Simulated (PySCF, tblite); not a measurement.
# C₅H₁₅AsGe: geometry, infrared bands and NMR shifts

What infrared bands and NMR shifts should C₅H₁₅AsGe (`CC(C)[As](C)[CH2][GeH3]`) show?

The runs use tblite 0.8.0 and PySCF 2.14.0, with density-fitted response routines of our own; the level of theory stands in each step. All values are computed, except where a source is named. Atoms count from 0, in the outputs and in this text.

### Step 1. The starting structure

22 atoms, charge 0, multiplicity 1; geometry from: force field or distance geometry start.

Bonds of the start (Å): C0–C1 1.53, C1–C2 1.51, C1–As3 2.00, As3–C4 1.99, As3–C5 1.98, C5–Ge6 1.95, C0–H7 1.11, C0–H8 1.11, C0–H9 1.11, C1–H10 1.11, C2–H11 1.11, C2–H12 1.12, C2–H13 1.11, C4–H14 1.11, C4–H15 1.11, C4–H16 1.11, C5–H17 1.11, C5–H18 1.10, Ge6–H19 1.55, Ge6–H20 1.54, Ge6–H21 1.55.

### Step 2. Geometry optimisation with GFN2-xTB

Job settings and geometry (Å):

```
{"job": {"kind": "relax", "xc": "GFN2-xTB", "basis": "xTB"}, "charge": 0, "multiplicity": 1}
C     -2.335900     0.257800     1.240600
C     -1.429500     0.202500     0.010500
C     -1.878500     1.199700    -1.032700
As     0.450900     0.603400     0.549100
C      0.695100    -1.087100     1.579000
C      1.252600    -0.134200    -1.099800
Ge     3.198300    -0.130500    -0.948400
H     -3.393100     0.091600     0.943400
H     -2.065100    -0.529200     1.974200
H     -2.273200     1.252400     1.738500
H     -1.479000    -0.826000    -0.414700
H     -1.805500     2.237700    -0.646900
H     -2.950300     1.010300    -1.305600
H     -1.269400     1.110400    -1.956900
H      0.192900    -0.991300     2.559400
H      1.774400    -1.259700     1.755200
H      0.270800    -1.941900     1.018300
H      0.898700    -1.171700    -1.288300
H      0.983000     0.513500    -1.950300
H      3.688800     1.291600    -0.565200
H      3.810400    -0.540300    -2.301000
H      3.652900    -1.139500     0.140600
```

Run with:

```sh
$ OMP_NUM_THREADS=1 python probes_run.py task.json out
```

One launch serves the whole session: the jobs run in the order shown.

Standard output:

```text
step      E/eV     max force
  0    -615.25886    1.010
  1    -615.34397    0.584
  2    -615.39238    0.430
  3    -615.40524    0.254
  4    -615.41499    0.157
  5    -615.41856    0.159
  6    -615.42288    0.161
  7    -615.42552    0.158
  8    -615.42869    0.161
  9    -615.43146    0.174
 10    -615.43379    0.120
 11    -615.43527    0.119
 12    -615.43626    0.093
 13    -615.43714    0.086
 14    -615.43805    0.088
 15    -615.43886    0.071
 16    -615.43950    0.069
 17    -615.44006    0.070
 18    -615.44066    0.097
 19    -615.44136    0.104
 20    -615.44197    0.082
 21    -615.44236    0.046
 22    -615.44256    0.035
 23    -615.44271    0.035
 24    -615.44288    0.045
 25    -615.44305    0.045
 26    -615.44321    0.033
 27    -615.44334    0.037
 28    -615.44344    0.032
 29    -615.44351    0.026
 30    -615.44356    0.019
 31    -615.44360    0.019
 32    -615.44365    0.023
 33    -615.44370    0.020
 34    -615.44376    0.021
 35    -615.44382    0.019
 36    -615.44388    0.026
 37    -615.44394    0.021
 38    -615.44400    0.026
 39    -615.44406    0.025
 40    -615.44413    0.027
 41    -615.44420    0.028
 42    -615.44428    0.019
 43    -615.44438    0.025
 44    -615.44447    0.024
 45    -615.44456    0.026
 46    -615.44460    0.015
 47    -615.44463    0.014
 48    -615.44466    0.014
 49    -615.44470    0.022
 50    -615.44474    0.018
 51    -615.44476    0.009
```

Step by step: (not every step is listed)

```
step  energy from step 0 (eV)  largest force (eV/Å)
   0                   0.0000                1.0098
   1                  -0.0851                0.5839
   2                  -0.1335                0.4301
   3                  -0.1464                0.2541
   4                  -0.1561                0.1571
   5                  -0.1597                0.1595
   6                  -0.1640                0.1611
   7                  -0.1667                0.1581
   8                  -0.1698                0.1610
  11                  -0.1764                0.1188
  14                  -0.1792                0.0880
  17                  -0.1812                0.0701
  20                  -0.1831                0.0818
  23                  -0.1839                0.0354
  26                  -0.1843                0.0329
  29                  -0.1846                0.0264
  32                  -0.1848                0.0230
  35                  -0.1850                0.0191
  38                  -0.1851                0.0260
  41                  -0.1853                0.0283
  44                  -0.1856                0.0239
  46                  -0.1857                0.0150
  47                  -0.1858                0.0136
  48                  -0.1858                0.0145
  49                  -0.1858                0.0216
  50                  -0.1859                0.0181
  51                  -0.1859                0.0093
```

Distances of close pairs at the start and the end, largest changes first:

```
   bond  before (Å)  after (Å)  change (Å)
Ge6–H19       1.552      1.496      -0.057
Ge6–H21       1.553      1.497      -0.055
Ge6–H20       1.540      1.501      -0.039
 C2–H12       1.122      1.090      -0.032
 As3–C4       1.995      1.971      -0.023
  C0–H9       1.114      1.091      -0.023
 C2–H13       1.110      1.090      -0.020
  C0–H7       1.111      1.090      -0.020
```

The final coordinates are the input of the step that follows.

### Step 3. Harmonic vibrations with GFN2-xTB

Job settings and geometry (Å):

```
{"job": {"kind": "ir", "xc": "GFN2-xTB", "basis": "xTB"}, "charge": 0, "multiplicity": 1}
C     -2.393735     0.255757     1.226504
C     -1.467095     0.192275     0.017384
C     -1.918358     1.197002    -1.036523
As     0.427853     0.567726     0.581463
C      0.694131    -1.083953     1.624419
C      1.286955    -0.106679    -1.075894
Ge     3.248521    -0.146867    -0.983320
H     -3.430027     0.086570     0.932536
H     -2.122561    -0.497553     1.965671
H     -2.326846     1.237725     1.697399
H     -1.509073    -0.817070    -0.412506
H     -1.855362     2.210614    -0.637664
H     -2.949744     1.009288    -1.336334
H     -1.292867     1.138520    -1.927347
H      0.235193    -0.999685     2.608907
H      1.760309    -1.257958     1.765854
H      0.264087    -1.941190     1.106580
H      0.901402    -1.102031    -1.310008
H      1.014568     0.552376    -1.903675
H      3.809869     1.189907    -0.615326
H      3.843800    -0.533267    -2.305965
H      3.768568    -1.132123     0.016995
```

Standard output:

```text
mode    cm-1     km/mol
  1      16.1      0.38
  2      43.7      0.09
  3      76.2      0.11
  4      94.2      0.38
  5     129.7      0.02
  6     152.5      0.31
  7     187.6      0.13
  8     209.0      0.04
  9     215.3      0.34
 10     235.7      1.06
 11     264.9      1.89
 12     275.8      2.01
 13     408.1      3.23
 14     438.3     10.91
 15     446.0     24.60
 16     536.2     25.54
 17     573.5     36.48
 18     592.3    147.89
 19     651.2    104.56
 20     689.0    109.52
 21     787.8    426.44
 22     803.8     69.16
 23     817.2     65.11
 24     860.7    106.94
 25     869.6    103.96
 26     926.7      4.40
 27     935.3      3.07
 28     982.8      0.01
 29    1005.1     11.95
 30    1026.2      1.90
 31    1088.9     23.17
 32    1127.8      0.12
 33    1165.5      7.13
 34    1235.1     19.68
 35    1301.2      1.03
 36    1308.2      0.47
 37    1402.6      2.21
 38    1413.2      4.00
 39    1416.3      1.39
 40    1454.9      0.95
 41    1467.9      4.30
 42    1486.1      0.17
 43    1496.1      2.53
 44    1496.8      2.24
 45    1505.4      3.64
 46    1958.2    227.97
 47    2040.7    487.32
 48    2061.3    462.21
 49    2870.2     52.30
 50    2916.0     42.15
 51    2930.7     32.16
 52    2971.6     24.96
 53    2983.1      9.09
 54    2985.0     38.98
 55    2987.1     68.70
 56    2988.6     25.28
 57    2990.8     32.43
 58    2995.4    104.94
 59    3002.5     30.88
 60    3006.6     41.69
```

Which atoms move in the most intense modes:

```
cm⁻¹  km/mol                         atoms
 592   147.9             C5 48 %, H20 11 %
 689   109.5   C5 28 %, H17 26 %, H18 22 %
 788   426.4  H19 33 %, H20 31 %, H21 30 %
 861   106.9  H19 51 %, H20 28 %, H21 18 %
1958   228.0  H20 51 %, H21 27 %, H19 21 %
2041   487.3            H21 45 %, H20 45 %
2061   462.2            H19 69 %, H21 27 %
2995   104.9   H7 41 %, H13 15 %, H12 11 %
```

### Step 4. Shielding tensors: PBE0/pcSseg-1

Same as in step 3 but for these lines:

```diff
@@ -1,2 +1,2 @@
-{"job": {"kind": "ir", "xc": "GFN2-xTB", "basis": "xTB"}, "charge": 0, "multiplicity": 1}
+{"job": {"kind": "nmr", "xc": "PBE0", "basis": "pcSseg-1"}, "charge": 0, "multiplicity": 1}
 C     -2.393735     0.255757     1.226504
```

With the program's defaults for keys left out, this is: GIAO PBE0/pcSseg-1 NMR shielding, non-relativistic, gas phase.

Standard output:

```text
coarse grid: 77728 points
cycle   1  E = -4511.0599333542  dE = -1.206e+00  |g| = 1.163e+00  |ddm| = 4.268e+00
cycle   2  E = -4511.0157261976  dE =  4.421e-02  |g| = 1.117e+00  |ddm| = 1.198e+00
cycle   3  E = -4511.1625177472  dE = -1.468e-01  |g| = 1.583e-01  |ddm| = 8.262e-01
cycle   4  E = -4511.1672620184  dE = -4.744e-03  |g| = 5.707e-02  |ddm| = 2.097e-01
cycle   5  E = -4511.1680950980  dE = -8.331e-04  |g| = 9.015e-03  |ddm| = 6.009e-02
cycle   6  E = -4511.1681100816  dE = -1.498e-05  |g| = 2.187e-03  |ddm| = 9.600e-03
cycle   7  E = -4511.1681111307  dE = -1.049e-06  |g| = 9.054e-04  |ddm| = 2.858e-03
final grid: 162736 points
cycle   8  E = -4511.1680414766  dE = -3.350e-08  |g| = 1.253e-03  |ddm| = 3.231e-03
cycle   9  E = -4511.1680410764  dE =  4.003e-07  |g| = 1.771e-03  |ddm| = 2.645e-03
cycle  10  E = -4511.1680418485  dE = -7.721e-07  |g| = 1.012e-04  |ddm| = 1.600e-03
cycle  11  E = -4511.1680418507  dE = -2.268e-09  |g| = 1.571e-05  |ddm| = 1.003e-04
cycle  12  E = -4511.1680418508  dE = -5.275e-11  |g| = 6.577e-06  |ddm| = 2.310e-05
converged SCF energy = -4511.1680418508

GIAO shielding tensors (ppm)
atom      isotropic    diamagn.    paramagn.     s11        s22        s33       span
  0 C      164.423     247.755     -83.333    149.788    156.963    186.517     36.728
  1 C      142.629     248.245    -105.616    121.106    140.907    165.872     44.766
  2 C      164.394     248.265     -83.870    149.996    157.169    186.019     36.023
  3 As    1385.531    2875.885   -1490.354   1298.275   1360.929   1497.390    199.115
  4 C      173.377     251.292     -77.915    162.075    166.217    191.839     29.764
  5 C      177.719     253.427     -75.708    166.503    169.640    197.015     30.512
  6 Ge    1571.042    2753.600   -1182.558   1501.026   1516.109   1695.990    194.964
  7 H       30.440      29.519       0.921     25.730     27.245     38.345     12.615
  8 H       30.294      31.400      -1.106     23.935     30.583     36.363     12.427
  9 H       30.740      31.016      -0.276     26.566     28.924     36.730     10.164
 10 H       30.430      34.726      -4.296     27.731     29.438     34.121      6.390
 11 H       30.719      31.374      -0.655     26.694     28.813     36.650      9.956
 12 H       30.447      30.012       0.435     25.827     27.238     38.275     12.447
 13 H       30.183      32.050      -1.868     23.743     30.926     35.878     12.135
 14 H       30.508      31.408      -0.900     24.939     27.738     38.847     13.909
 15 H       30.530      31.739      -1.210     23.903     29.735     37.951     14.048
 16 H       31.030      32.922      -1.892     27.096     28.223     37.772     10.676
 17 H       31.168      33.588      -2.420     25.031     31.098     37.374     12.343
 18 H       30.718      32.768      -2.050     22.867     31.342     37.946     15.079
 19 H       28.232      28.799      -0.567     21.096     23.795     39.804     18.708
 20 H       27.975      27.856       0.119     20.794     22.292     40.839     20.045
 21 H       28.223      28.948      -0.724     20.492     24.886     39.292     18.801
```

Run time: 73 s. Hardware: 1 thread of Arm Neoverse V1, shared host; peak memory 1.1 GiB.

Shifts follow as δ = σ(reference) − σ, with reference shieldings (ppm) from runs at the same level and on the same kind of geometry: ¹H TMS 31.72, ¹³C TMS 186.9, ⁷³Ge GeMe4 1331, ⁷⁵As AsH3 1989. The references are single molecules in the gas phase. Shifts against hydride references such as AlH4− lie on their own scale. Atoms listed in one row are averaged.

```
                    atoms                                 environment  σ (ppm)  δ (ppm)
                       C1                         sp3 CH bonded to As    142.6     44.3
                   C0, C2                               methyl carbon    164.4     22.5
                       C4                  methyl carbon bonded to As    173.4     13.5
                       C5                 sp3 CH2 bonded to As and Ge    177.7      9.2
            H19, H20, H21         hydrogen on a germanium bonded to C    28.14     3.57
                      H10          hydrogen on an sp3 CH bonded to As    30.43     1.29
H7, H8, H9, H11, H12, H13                 hydrogen on a methyl carbon    30.47     1.25
            H14, H15, H16    hydrogen on a methyl carbon bonded to As    30.69     1.03
                 H17, H18  hydrogen on an sp3 CH2 bonded to As and Ge    30.94     0.77
                      As3                       arsenic bonded to 3 C     1386      603
                      Ge6                  germanium bonded to C, 3 H     1571     -240
```

Charges from the same density, by scheme (e):

```
 atoms  Mulliken    IAO  Hirshfeld  ESP fit
C0, C2     -0.21  -0.41      -0.13    -0.56
    C1     -0.49  -0.25      -0.07     0.35
   As3      0.18   0.49       0.21    -0.18
    C4     -0.42  -0.61      -0.18    -0.26
    C5     -0.65  -0.69      -0.21    -0.29
   Ge6      0.27   0.48       0.29     0.37
```

Mayer bond orders: C0–C1 1.02, C1–C2 1.02, C1–As3 0.95, As3–C4 1.02, As3–C5 0.97, C5–Ge6 0.92.

### Step 5. Outcome

| quantity | value |
| --- | --- |
| strongest single infrared mode (GFN2-xTB) | 2041 cm⁻¹, 487 km/mol |
| zero-point energy (GFN2-xTB) | 110.5 kcal/mol |
| ¹³C shifts against TMS (PBE0/pcSseg-1, means over atoms taken as alike) | 44.3, 22.5, 13.5, 9.2 ppm |
| ¹H shifts against TMS (PBE0/pcSseg-1, means over atoms taken as alike) | 3.57, 1.29, 1.25, 1.03, 0.77 ppm |
| ⁷⁵As shifts against AsH3 (PBE0/pcSseg-1) | 603 ppm |
| ⁷³Ge shifts against GeMe4 (PBE0/pcSseg-1) | -240 ppm |

The optimisation took 51 steps and gained 0.186 eV; among the close pairs (by a distance rule), Ge6–H19 changed most, from 1.552 to 1.496 Å. No mode is imaginary among the 60: a minimum at this level. The strongest single mode, at 2041 cm⁻¹, moves mainly H21 and H20. GFN2-xTB is a fitted tight-binding method: band positions and strengths are rough. Its intensities can rank the bands wrongly. Spin-orbit coupling is left out, which matters for shieldings and couplings at and beside the heavy atoms.
